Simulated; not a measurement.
# Tb3Si2F: what a guessed cell relaxes into, part 3 of 3

The task: take a trial cell of Tb3Si2F to zero force and stress.

DFT PBE, scalar-relativistic, plane waves, PAW; 4f electrons in the core of a trivalent norm-conserving potential.

## (4) Final relaxation

The end of the coarse run is made exact in the group found at a tolerance of 0.06 Å and reduced to its primitive cell.

input.yaml reads:

```yaml
crystal:
  lattice:
    - [4.7107425029, 0.0, 0.0]
    - [-2.3553712514, 4.0796226782, 0.0]
    - [0.0, 0.0, 10.8153798826]
  atoms:
    - { symbol: Tb, position: [0.0, 0.0, 0.198115108] }
    - { symbol: Tb, position: [0.0, 0.0, 0.801884892] }
    - { symbol: Tb, position: [0.0, 0.0, 0.5] }
    - { symbol: Si, position: [0.3333333333, 0.6666666667, 0.5] }
    - { symbol: Si, position: [0.6666666667, 0.3333333333, 0.5] }
    - { symbol: F, position: [0.0, 0.0, 0.0] }
basis:
  ecutwfc: 690
kpoints:
  mp_grid: { grid: [12, 12, 4] }
hamiltonian:
  xc: pbe
  pseudopotentials:
    kind: paw
    paw: { Tb: "pseudopotentials/pbe/nc/lanthanide_3plus/Tb.nc.paw" }
scf:
  occupations: { method: gaussian, width: 0.1 }
output:
  forces: true
  stress: true
  eigenvalues: true
relax:
  adjacent_minimum: "off"
  f_tol: 0.01
  max_steps: 80
  cell: { stress_tol: 0.05 }
```

Launch:

```console
dft run input.yaml --threads 1 --pin off --max-ram 2560MiB --backend cpu --events-out ev --progress --plain --runs-dir out
```

Log:

```text
Warning: RAYON_NUM_THREADS=1 ignored (pool sized by the plan → 1); use --threads N
Tb: read from a norm-conserving record beside PAW files; such a site has no one-centre terms, and under a hybrid no exact exchange with its core (scaled_semilocal), whatever hamiltonian.pseudopotentials.frozen_core_exchange says
Engine: dft, x86_64-unknown-linux-gnu
Pseudopotentials: kind: paw
Pseudopotential: Tb, nc, valence charge 11, recommended cutoff 680.284656 eV (normal), <dir>
Pseudopotential: Si, paw, valence charge 4, recommended cutoff 420 eV (normal), Si.paw
Pseudopotential: F, paw, valence charge 7, recommended cutoff 420 eV (normal), F.paw
Functional definition: PBE
  parameter kappa = 0.804
  parameter beta = 0.06672455060314922
  exchange = pbe_x(kappa = kappa, mu = beta*pi^2/3)
  correlation = pbe_c(beta = beta)
Crystal: 6 atoms, lattice volume = 207.851 Å³
Basis set: ecut = 690 eV, 8561 PW (Γ), exchange–correlation on 90×90×192 points (8 copies of the dense FFT grid, shifted against one another)
Bands: 30, of which v1, the nominal top of the filled ones, is band 24 counted from 1 (23 counted from 0)
Symmetry: 24 space group operations
Space group: P6/mmm (ITA 191), of the structure as read, at distance tolerance 5.9e-5 Å
k-points: 57 of 576
Non-local potential: Tb, projectors of the file, l = 0: 2, l = 1: 2, l = 2: 2, l = 3: 1
Non-local potential: Si, projectors of the file, l = 0: 2, l = 1: 2, l = 2: 2
Non-local potential: F, projectors of the file, l = 0: 2, l = 1: 2, l = 2: 1
PAW form: soft (Blöchl's): semilocal exchange-correlation on the pseudo side does not see the compensation charge
PAW one-centre angular grid: Si, 110 points (default); XC on 64 Gauss nodes
PAW one-centre angular grid: F, 110 points (default); XC on 64 Gauss nodes
Initial density: superposition of atomic densities (chi_scale 0.1, normalization cell, long waves of neutral atoms (reshape's long-wave potential 3.47 eV rms, cloud 1.68 Å wide))
Initial wavefunctions: pseudopotential atomic-orbital guess
Functional: x = pbe(κ = 0.804, μ = 0.2195149727645171), c = pbe(β = 0.06672455060314922)
SCF iter   1: F=—  HF=-5568.009598 eV  |F-HF|=—  |Δ(HF+E_count)|=         —  Δρ=8.97e-2  dr2=8.48e1  ethr=3.10e-3  ⟨swp⟩=8.8  Hψ=9177  notcnv=0
preconditioner: auto → LDOS  [metal: Δε(μ)=0.062 eV  Ē_g=5.015 eV  σ=0.100 eV  W_gap=0.33  n_scr=36 (ndim 8)  ℏωp=12.1 eV  f_vac=0.077  D(μ)=3.36/eV (n_scr^D=22)  β→1.0]
SCF iter   2: F=—  HF=-5567.587171 eV  |F-HF|=—  |Δ(HF+E_count)|=   4.22e-1  Δρ=7.60e-2  dr2=1.16e2  ethr=3.10e-3  ⟨swp⟩=8.7  Hψ=7295  notcnv=0  defer=65
SCF iter   3: F=—  HF=-5560.433496 eV  |F-HF|=—  |Δ(HF+E_count)|=    7.15e0  Δρ=5.80e-2  dr2=2.52e1  ethr=3.10e-3  ⟨swp⟩=6.6  Hψ=5767  notcnv=0  defer=35
SCF iter   4: F=—  HF=-5558.683103 eV  |F-HF|=—  |Δ(HF+E_count)|=    1.75e0  Δρ=1.28e-2  dr2=2.58e0  ethr=3.10e-3  ⟨swp⟩=5.1  Hψ=5159  notcnv=0  defer=2
SCF iter   5: F=—  HF=-5558.836945 eV  |F-HF|=—  |Δ(HF+E_count)|=   1.54e-1  Δρ=1.55e-2  dr2=3.45e0  ethr=3.10e-3  ⟨swp⟩=3.9  Hψ=4172  notcnv=1  defer=13
SCF iter   6: F=—  HF=-5558.571399 eV  |F-HF|=—  |Δ(HF+E_count)|=   2.66e-1  Δρ=5.23e-3  dr2=5.90e-1  ethr=3.10e-3  ⟨swp⟩=3.1  Hψ=2754  notcnv=0  defer=8
SCF iter   7: F=—  HF=-5558.524950 eV  |F-HF|=—  |Δ(HF+E_count)|=   4.64e-2  Δρ=3.10e-3  dr2=6.28e-2  ethr=1.23e-3  ⟨swp⟩=2.9  Hψ=2944  notcnv=0  defer=2
SCF iter   8: F=—  HF=-5558.518445 eV  |F-HF|=—  |Δ(HF+E_count)|=   6.50e-3  Δρ=1.15e-3  dr2=4.99e-3  ethr=1.31e-4  ⟨swp⟩=3.5  Hψ=2453  notcnv=0  defer=3
SCF iter   9: F=—  HF=-5558.518078 eV  |F-HF|=—  |Δ(HF+E_count)|=   3.67e-4  Δρ=4.71e-4  dr2=7.90e-4  ethr=1.04e-5  ⟨swp⟩=3.5  Hψ=2635  notcnv=0  defer=3
SCF iter  10: F=—  HF=-5558.518053 eV  |F-HF|=—  |Δ(HF+E_count)|=   2.49e-5  Δρ=2.51e-4  dr2=2.98e-4  ethr=1.65e-6  ⟨swp⟩=2.1  Hψ=2360  notcnv=0  defer=3
SCF iter  11: F=—  HF=-5558.518046 eV  |F-HF|=—  |Δ(HF+E_count)|=   6.32e-6  Δρ=1.65e-4  dr2=2.30e-4  ethr=6.20e-7  ⟨swp⟩=2.2  Hψ=2327  notcnv=0  defer=3
SCF iter  12: F=—  HF=-5558.518037 eV  |F-HF|=—  |Δ(HF+E_count)|=   9.59e-6  Δρ=7.00e-5  dr2=5.74e-5  ethr=4.79e-7  ⟨swp⟩=1.9  Hψ=1914  notcnv=0  defer=3
SCF iter  13: F=—  HF=-5558.518146 eV  |F-HF|=—  |Δ(HF+E_count)|=   1.09e-4  Δρ=3.18e-5  dr2=8.69e-6  ethr=1.20e-7  ⟨swp⟩=2.0  Hψ=1981  notcnv=0  defer=6
SCF iter  14: F=—  HF=-5558.518145 eV  |F-HF|=—  |Δ(HF+E_count)|=   5.21e-7  Δρ=7.45e-6  dr2=4.14e-7  ethr=1.81e-8  ⟨swp⟩=2.1  Hψ=2184  notcnv=0  defer=6
SCF iter  15: F=-5558.518145 eV  HF=-5558.518145 eV  |F-HF|=1.29e-8  |Δ(HF+E_count)|=   9.25e-9  Δρ=3.60e-6  dr2=1.88e-8  ethr=2.08e-10  ⟨swp⟩=13.3  Hψ=11316  notcnv=0
SCF 1 converged in 15 iterations: F = -5558.518145 eV  dr2 = 1.88e-8
relax step   1: F+E_penalty+E_count = -5558.51814521 eV  Δ(F+E_penalty+E_count) = +0.000e0 eV  max|allowed force component| = 8.700e-2 eV/Å  Δτ_max = 0.0000 Å  P = +0.280 GPa  Ω = 207.851 Å³  (15 SCF iters, dr2 threshold 1.00e-7 eV, accepted)
Crystal: 6 atoms, lattice volume = 209.529 Å³
Basis set: ecut = 690 eV, 8621 PW (Γ), exchange–correlation on 90×90×192 points (8 copies of the dense FFT grid, shifted against one another)
Initial density: handed on by an earlier stage of this run
Initial wavefunctions: those handed on with the density
iter 1 solved again at ethr=1.45e-4 eV; its pass at ethr=3.10e-3 eV (dr2=6.97e-2 eV) is discarded
SCF iter   1: F=—  HF=-5558.524896 eV  |F-HF|=—  |Δ(HF+E_count)|=         —  Δρ=1.52e-3  dr2=7.12e-2  ethr=1.45e-4  ⟨swp⟩=1.1  Hψ=8443  notcnv=0
preconditioner: auto → LDOS  [metal: Δε(μ)=0.012 eV  Ē_g=5.061 eV  σ=0.100 eV  W_gap=0.07  n_scr=36 (ndim 8)  ℏωp=12.0 eV  f_vac=0.030  D(μ)=8.79/eV (n_scr^D=68)  β→1.0]
SCF iter   2: F=—  HF=-5558.520397 eV  |F-HF|=—  |Δ(HF+E_count)|=   4.50e-3  Δρ=1.17e-3  dr2=4.86e-3  ethr=1.45e-4  ⟨swp⟩=2.0  Hψ=2065  notcnv=0
SCF iter   3: F=—  HF=-5558.520287 eV  |F-HF|=—  |Δ(HF+E_count)|=   1.09e-4  Δρ=8.09e-4  dr2=2.92e-3  ethr=1.01e-5  ⟨swp⟩=3.4  Hψ=3147  notcnv=0
SCF iter   4: F=—  HF=-5558.520057 eV  |F-HF|=—  |Δ(HF+E_count)|=   2.31e-4  Δρ=4.30e-4  dr2=1.29e-3  ethr=6.08e-6  ⟨swp⟩=3.2  Hψ=2794  notcnv=0
SCF iter   5: F=—  HF=-5558.519968 eV  |F-HF|=—  |Δ(HF+E_count)|=   8.84e-5  Δρ=1.49e-4  dr2=1.09e-4  ethr=2.70e-6  ⟨swp⟩=3.1  Hψ=2155  notcnv=0
SCF iter   6: F=—  HF=-5558.520062 eV  |F-HF|=—  |Δ(HF+E_count)|=   9.36e-5  Δρ=7.19e-5  dr2=1.32e-5  ethr=2.28e-7  ⟨swp⟩=3.4  Hψ=2562  notcnv=0
SCF iter   7: F=—  HF=-5558.520063 eV  |F-HF|=—  |Δ(HF+E_count)|=   8.99e-7  Δρ=3.73e-5  dr2=1.98e-6  ethr=2.75e-8  ⟨swp⟩=3.4  Hψ=3145  notcnv=0
SCF iter   8: F=-5558.520063 eV  HF=-5558.520063 eV  |F-HF|=9.58e-8  |Δ(HF+E_count)|=   2.38e-7  Δρ=1.15e-5  dr2=2.39e-7  ethr=9.85e-10  ⟨swp⟩=11.0  Hψ=9375  notcnv=0
SCF 2 converged in 8 iterations: F = -5558.520063 eV  dr2 = 2.39e-7
relax step   2: F+E_penalty+E_count = -5558.52006258 eV  Δ(F+E_penalty+E_count) = -1.917e-3 eV  max|allowed force component| = 1.699e-2 eV/Å  Δτ_max = 0.0046 Å  P = +0.022 GPa  Ω = 209.529 Å³  energy of the carried Pulay correction = -4.508e-5 eV  (8 SCF iters, dr2 threshold 4.73e-7 eV, accepted)
Crystal: 6 atoms, lattice volume = 209.510 Å³
iter 1 solved again at ethr=5.49e-7 eV; its pass at ethr=3.10e-3 eV (dr2=2.64e-4 eV) is discarded
SCF iter   1: F=—  HF=-5558.520013 eV  |F-HF|=—  |Δ(HF+E_count)|=         —  Δρ=1.60e-4  dr2=2.80e-4  ethr=5.49e-7  ⟨swp⟩=2.5  Hψ=9866  notcnv=0
preconditioner: auto → LDOS  [metal: Δε(μ)=0.007 eV  Ē_g=5.061 eV  σ=0.100 eV  W_gap=0.04  n_scr=36 (ndim 8)  ℏωp=12.0 eV  f_vac=0.030  D(μ)=9.35/eV (n_scr^D=80)  β→1.0]
SCF iter   2: F=—  HF=-5558.519988 eV  |F-HF|=—  |Δ(HF+E_count)|=   2.43e-5  Δρ=7.53e-5  dr2=8.19e-5  ethr=5.49e-7  ⟨swp⟩=1.4  Hψ=1756  notcnv=0
SCF iter   3: F=—  HF=-5558.519961 eV  |F-HF|=—  |Δ(HF+E_count)|=   2.68e-5  Δρ=9.37e-5  dr2=2.01e-5  ethr=1.71e-7  ⟨swp⟩=3.1  Hψ=2491  notcnv=0
SCF iter   4: F=—  HF=-5558.519959 eV  |F-HF|=—  |Δ(HF+E_count)|=   2.47e-6  Δρ=6.38e-5  dr2=7.48e-6  ethr=4.18e-8  ⟨swp⟩=3.8  Hψ=3161  notcnv=0
SCF iter   5: F=—  HF=-5558.520086 eV  |F-HF|=—  |Δ(HF+E_count)|=   1.27e-4  Δρ=1.57e-5  dr2=1.32e-6  ethr=1.56e-8  ⟨swp⟩=3.3  Hψ=2802  notcnv=0
SCF iter   6: F=—  HF=-5558.520086 eV  |F-HF|=—  |Δ(HF+E_count)|=   4.97e-8  Δρ=6.08e-6  dr2=8.97e-8  ethr=2.76e-9  ⟨swp⟩=2.1  Hψ=2312  notcnv=0
SCF iter   7: F=-5558.520086 eV  HF=-5558.520086 eV  |F-HF|=6.78e-10  |Δ(HF+E_count)|=   6.93e-9  Δρ=2.07e-6  dr2=8.21e-9  ethr=3.76e-11  ⟨swp⟩=7.8  Hψ=8071  notcnv=0
SCF 3 converged in 7 iterations: F = -5558.520086 eV  dr2 = 8.21e-9
relax step   3: F+E_penalty+E_count = -5558.52008619 eV  Δ(F+E_penalty+E_count) = -2.361e-5 eV  max|allowed force component| = 3.923e-3 eV/Å  Δτ_max = 0.0027 Å  P = +0.006 GPa  Ω = 209.510 Å³  energy of the carried Pulay correction = -4.457e-5 eV  (7 SCF iters, dr2 threshold 1.80e-8 eV, accepted)
Initial wavefunctions: pseudopotential atomic-orbital guess (no wavefunctions were taken with the density)
iter 1 solved again at ethr=2.51e-6 eV; its pass at ethr=3.10e-3 eV (dr2=1.21e-3 eV) is discarded
SCF iter   1: F=—  HF=-5558.520021 eV  |F-HF|=—  |Δ(HF+E_count)|=         —  Δρ=1.43e-5  dr2=5.80e-8  ethr=2.51e-6  ⟨swp⟩=5.0  Hψ=13545  notcnv=0
eigensolver tolerance schedule: the retry pair's looser diagonalisation over-reported the residual by 20782.81 of it (diagonalisation noise at an unbounded share of the residual, at the tolerance the schedule requests for it); recorded, not acted on — ethr = c·dr2/N_el stays at c = 1.0e-1
preconditioner: auto → LDOS  [metal: Δε(μ)=0.007 eV  Ē_g=5.061 eV  σ=0.100 eV  W_gap=0.04  n_scr=36 (ndim 8)  ℏωp=12.0 eV  f_vac=0.030  D(μ)=9.34/eV (n_scr^D=80)  β→1.0]
SCF iter   2: F=—  HF=-5558.520135 eV  |F-HF|=—  |Δ(HF+E_count)|=   1.13e-4  Δρ=5.22e-6  dr2=4.29e-8  ethr=1.21e-10  ⟨swp⟩=5.7  Hψ=5689  notcnv=0
SCF iter   3: F=—  HF=-5558.520135 eV  |F-HF|=—  |Δ(HF+E_count)|=   9.21e-8  Δρ=3.12e-6  dr2=1.53e-8  ethr=8.93e-11  ⟨swp⟩=3.0  Hψ=2792  notcnv=0
SCF iter   4: F=—  HF=-5558.520135 eV  |F-HF|=—  |Δ(HF+E_count)|=   3.37e-9  Δρ=1.90e-6  dr2=5.57e-9  ethr=3.18e-11  ⟨swp⟩=3.2  Hψ=2758  notcnv=0
SCF iter   5: F=—  HF=-5558.520135 eV  |F-HF|=—  |Δ(HF+E_count)|=   9.51e-8  Δρ=8.15e-7  dr2=1.00e-9  ethr=1.16e-11  ⟨swp⟩=3.1  Hψ=3062  notcnv=0
SCF iter   6: F=—  HF=-5558.520135 eV  |F-HF|=—  |Δ(HF+E_count)|=  4.00e-11  Δρ=3.81e-7  dr2=2.56e-10  ethr=2.09e-12  ⟨swp⟩=3.5  Hψ=2547  notcnv=0
SCF iter   7: F=—  HF=-5558.520135 eV  |F-HF|=—  |Δ(HF+E_count)|=  3.35e-10  Δρ=2.07e-7  dr2=7.93e-11  ethr=1.00e-12  ⟨swp⟩=2.0  Hψ=2044  notcnv=0
SCF iter   8: F=-5558.520135 eV  HF=-5558.520135 eV  |F-HF|=2.00e-11  |Δ(HF+E_count)|=  5.06e-10  Δρ=6.99e-8  dr2=2.43e-11  ethr=1.00e-12  ⟨swp⟩=6.3  Hψ=7086  notcnv=0
SCF 4 converged in 8 iterations: F = -5558.520135 eV  dr2 = 2.43e-11
relax step   4: F+E_penalty+E_count = -5558.52013467 eV  Δ(F+E_penalty+E_count) = -4.848e-5 eV  max|allowed force component| = 3.922e-3 eV/Å  Δτ_max = 0.0000 Å  P = +0.007 GPa  Ω = 209.510 Å³  stress off target by 1.52e-2 GPa  SCF on the basis re-selected at this cell (its energy is not comparable with the rows above)  (8 SCF iters)
basis re-selected at this cell: Δ(F+E_penalty+E_count) = -4.848e-5 eV, ΔP = +0.001 GPa vs the last step (what re-selecting the basis moved, of the pressure what is left beyond the Pulay correction that the steps carried, after the strain that the cell walked since its last selection, with what the two solves' SCF thresholds leave and, on support functions, any second-order correction that the steps lacked; it is no measure of the basis error at this ecutwfc). This SCF's stress stands 1.52e-2 GPa from its target on what of the cell is left free (relax.cell.stress_tol is 5.00e-2 GPa) and its largest allowed force component is 3.92e-3 eV/Å (relax.f_tol is 1.00e-2 eV/Å): within both
SCF converged after 8 iterations
Free energy (F): -5558.520135 eV
Harris-Foulkes:  -5558.520135 eV  (|F-HF|=2.00e-11)
Internal energy: -5558.473441 eV  (E = F + TS)
E sigma→0 (E₀):  -5558.496788 eV
Entropy (-TS):   -0.046693 eV (-7.782 meV/atom)
Fermi energy:    5.760060 eV
--- Per-component energies (eV) ---
  E_band       = -585.551351
  E_kinetic    = 1118.960245
  E_local      = -3482.996455  (includes V_loc(G=0)·N_el)
  E_nonlocal   = 221.397679
  E_hartree    = 1203.344790
  E_xc         = -1064.274623
  E_vxc        = -779.631632  (∫ρ·V_xc dr)
  E_paw        = -1225.012453  (= ΣΔE_a)
  E_vpaw       = -69.970923  (= ΣTr[D̂ρ^β])
  E_aug_tail   = 0.000191  (compensation charges beyond the density's cutoff)
  E_ewald      = -2329.892816
  E_smearing   = -0.046693  (= −TS)
  E_closure    = 0.000000  (closes the sum)
  Σ components = -5558.520135   (vs F -5558.520135, Δ=0.00e0)
--- Forces (eV/Å), atoms counted from 1 ---
  atom   1  Tb     0.00000000     0.00000000    -0.00392192
  atom   2  Tb     0.00000000    -0.00000000     0.00392192
  atom   3  Tb     0.00000000    -0.00000000     0.00000000
  atom   4  Si    -0.00000000     0.00000000     0.00000000
  atom   5  Si     0.00000000    -0.00000000     0.00000000
  atom   6  F      0.00000000     0.00000000     0.00000000
  max |Σ_I F_I| component: 1.48e-16 eV/Å
--- Stress (GPa, compression-positive) ---
        0.003014      -0.000000       0.000000
        0.000000       0.003014       0.000000
        0.000000       0.000000       0.015212
  P = ⅓ Tr σ = 0.0071 GPa (0.071 kbar)
--- Band table (eV; the first three rows and the last of 57) ---
  k-point 0: bands = ["-42.2865", "-42.2830", "-39.4405", "-21.3501", "-19.0144", "-18.8874", "-18.8874", "-18.8817", "-18.8817", "-17.8085", "-16.4630", "-16.4630", "-16.3097", "-4.3576", "-2.6492", "-1.6782", "-1.6782", "1.7395", "1.7395", "2.3081", "2.3310", "3.1390", "4.9234", "5.2782", "6.3672", "6.3672", "6.5175", "6.5175", "6.5448", "6.5448"]
  k-point 1: bands = ["-42.2864", "-42.2831", "-39.4405", "-21.3511", "-19.0028", "-18.8872", "-18.8872", "-18.8818", "-18.8818", "-17.8290", "-16.4630", "-16.4630", "-16.2989", "-4.3599", "-2.6545", "-1.6784", "-1.6784", "1.7395", "1.7395", "2.2610", "2.3081", "3.3297", "4.6082", "5.5375", "6.4442", "6.4442", "6.4610", "6.4610", "6.6047", "6.6047"]
  k-point 2: bands = ["-42.2864", "-42.2831", "-39.4405", "-21.3521", "-18.9908", "-18.8871", "-18.8871", "-18.8820", "-18.8820", "-17.8496", "-16.4630", "-16.4630", "-16.2882", "-4.3623", "-2.6598", "-1.6785", "-1.6785", "1.7395", "1.7395", "2.2058", "2.3081", "3.5668", "4.3150", "5.7402", "6.4338", "6.4338", "6.5624", "6.5624", "6.6353", "6.6353"]
  k-point 56: bands = ["-42.2858", "-42.2826", "-39.4388", "-21.3496", "-18.9884", "-18.9018", "-18.9018", "-18.8965", "-18.8965", "-17.8475", "-16.5290", "-16.5290", "-16.2816", "-2.6620", "-1.8445", "-1.8445", "-1.7499", "-1.7499", "1.2426", "3.5641", "3.5641", "5.7405", "5.8067", "5.8067", "6.0972", "6.0972", "6.1424", "6.1424", "6.3986", "6.9337"]
--- Relaxed structure (3 steps of the walk, 3 accepted, 1 SCFs on fresh bases) ---
  F+E_penalty+E_count = -5558.52013467 eV   max|allowed force component| = 3.922e-3 eV/Å   (the final SCF, on the basis selected at the relaxed cell)
  cell:  # Å, volume = 209.5098 Å³
    - [4.727162594267658, -2.896800222616166e-11, 0.0]
    - [-2.363581297108742, 4.093842894469827, 0.0]
    - [0.0, 0.0, 10.826116741841675]
  atoms:
    - { symbol: Tb, position: [1.9618247777094135e-33, -1.3185605030218902e-33, 0.19879655772453392] }
    - { symbol: Tb, position: [5.301564028683546e-34, 2.7138348692553976e-33, 0.8012034422754661] }
    - { symbol: Tb, position: [-1.7817297554646286e-33, 6.248573641808738e-34, 0.49999999999999994] }
    - { symbol: Si, position: [0.33333333333333326, 0.6666666666666666, 0.49999999999999994] }
    - { symbol: Si, position: [0.6666666666666669, 0.3333333333333333, 0.49999999999999994] }
    - { symbol: F, position: [-2.9019944881017575e-33, -3.3327911670671934e-33, 1.3366177724122791e-20] }
```

It took 7.9 min on 1 thread of Intel Xeon at 2.50GHz (Skylake/Cascade Lake), shared host; peak memory 0.93 GiB.

Step by step:

| step | E - E(step 1) (eV/cell) | largest force component (eV/Å) | pressure (GPa) | volume (Å³) |
| --- | --- | --- | --- | --- |
| 1 | 0.0000 | 0.0870 | 0.28 | 207.85 |
| 2 | -0.0019 | 0.0170 | 0.02 | 209.53 |
| 3 | -0.0019 | 0.0039 | 0.01 | 209.51 |
| 4 | -0.0020 | 0.0039 | 0.01 | 209.51 |

Step 1 is the start. Step 4 repeats the geometry before it on a plane-wave basis chosen anew for that cell, so its energy need not be comparable with the rows above.

|  | before | after | change |
| --- | --- | --- | --- |
| a (Å) | 4.711 | 4.727 | +0.3 % |
| b (Å) | 4.711 | 4.727 | +0.3 % |
| c (Å) | 10.815 | 10.826 | +0.1 % |
| volume (Å³/atom) | 34.64 | 34.92 | +0.8 % |
| shortest distance (Å) | 2.143 | 2.152 | +0.4 % |
| space group (0.01 Å) | P6/mmm | P6/mmm | same |

The run keeps the 24 symmetry operations of the start, so it could not have lowered the symmetry.

## (5) Changed: ecutwfc 58.8 Ry

input.yaml reads:

```yaml
crystal:
  lattice:
    - [4.7271625943, 0.0, 0.0]
    - [-2.3635812971, 4.0938428945, 0.0]
    - [0.0, 0.0, 10.8261167418]
  atoms:
    - { symbol: Tb, position: [0.0, 0.0, 0.1987965577] }
    - { symbol: Tb, position: [0.0, 0.0, 0.8012034423] }
    - { symbol: Tb, position: [0.0, 0.0, 0.5] }
    - { symbol: Si, position: [0.3333333333, 0.6666666667, 0.5] }
    - { symbol: Si, position: [0.6666666667, 0.3333333333, 0.5] }
    - { symbol: F, position: [0.0, 0.0, 0.0] }
basis:
  ecutwfc: "58.8 Ry"
kpoints:
  mp_grid: { grid: [12, 12, 4] }
hamiltonian:
  xc: pbe
  pseudopotentials:
    kind: paw
    paw: { Tb: "pseudopotentials/pbe/nc/lanthanide_3plus/Tb.nc.paw" }
scf:
  occupations: { method: gaussian, width: 0.1 }
output:
  forces: true
  eigenvalues: true
  stress: true
```

Launch:

```console
dft run input.yaml --threads 1 --pin off --max-ram 2560MiB --backend cpu --events-out ev --progress --plain --runs-dir out
```

Log, shortened:

```text
Warning: RAYON_NUM_THREADS=1 ignored (pool sized by the plan → 1); use --threads N
Tb: read from a norm-conserving record beside PAW files; such a site has no one-centre terms, and under a hybrid no exact exchange with its core (scaled_semilocal), whatever hamiltonian.pseudopotentials.frozen_core_exchange says
[...]
Pseudopotentials: kind: paw
Pseudopotential: Tb, nc, valence charge 11, recommended cutoff 680.284656 eV (normal), <dir>
[...]
  atom   3  Tb    -0.00000000    -0.00000000     0.00000000
  atom   4  Si    -0.00000000     0.00000000     0.00000000
  atom   5  Si     0.00000000    -0.00000000    -0.00000000
  atom   6  F      0.00000000    -0.00000000     0.00000000
[...]
--- Stress (GPa, compression-positive) ---
        0.002835      -0.000000       0.000000
       -0.000000       0.002835      -0.000000
        0.000000      -0.000000       0.014776
  P = ⅓ Tr σ = 0.0068 GPa (0.068 kbar)
--- Band table (eV; the first three rows and the last of 57) ---
[...]
```

Wall time 3 min (1 thread of Intel Xeon at 2.50GHz (Skylake/Cascade Lake), shared host); peak memory 1 GiB.

```tsv
run	ending	energy change	pressure (GPa)	gap (eV)	force (eV/Å)	cycles	time
step 4	converged	0	0.0	0.00	0.00	-	7.9 min
variant	converged	-0.1 meV/atom	0.0	0.00	0.00	15	3 min
```

Changing the cutoff leaves the energy as it was (-0.1 meV/atom).

## (6) Results

The summary covers parts 1 to 3. Changes of volume or cell count from the first structure of part 1.

```
                                                              quantity                                                                        value
                                symmetry at the end (tolerance 0.05 Å)                                                 space group P6/mmm (No. 191)
                                                     conventional cell  a = 4.727 Å, b = 4.727 Å, c = 10.826 Å, α = 90.00°, β = 90.00°, γ = 120.00°
                                                                volume                                                                34.92 Å³/atom
energy over the elements (uncorrected; H, N, O, F and Cl as molecules)                                                                +0.01 eV/atom
                                                       gap on the mesh                                                                 none (metal)
```

The space group P6/mmm (No. 191) is kept, and the volume per atom grows by 52.8 % from the first guess. The formation energy of this structure is too near zero to say whether it is bound against the elements. No finished test with a distortion of lower symmetry is shown, so the end may be a saddle point. Spin-orbit coupling is left out for Tb. The lanthanide's 4f electrons sit in the core of its potential, so it is trivalent by construction and shows no f bands or moments.

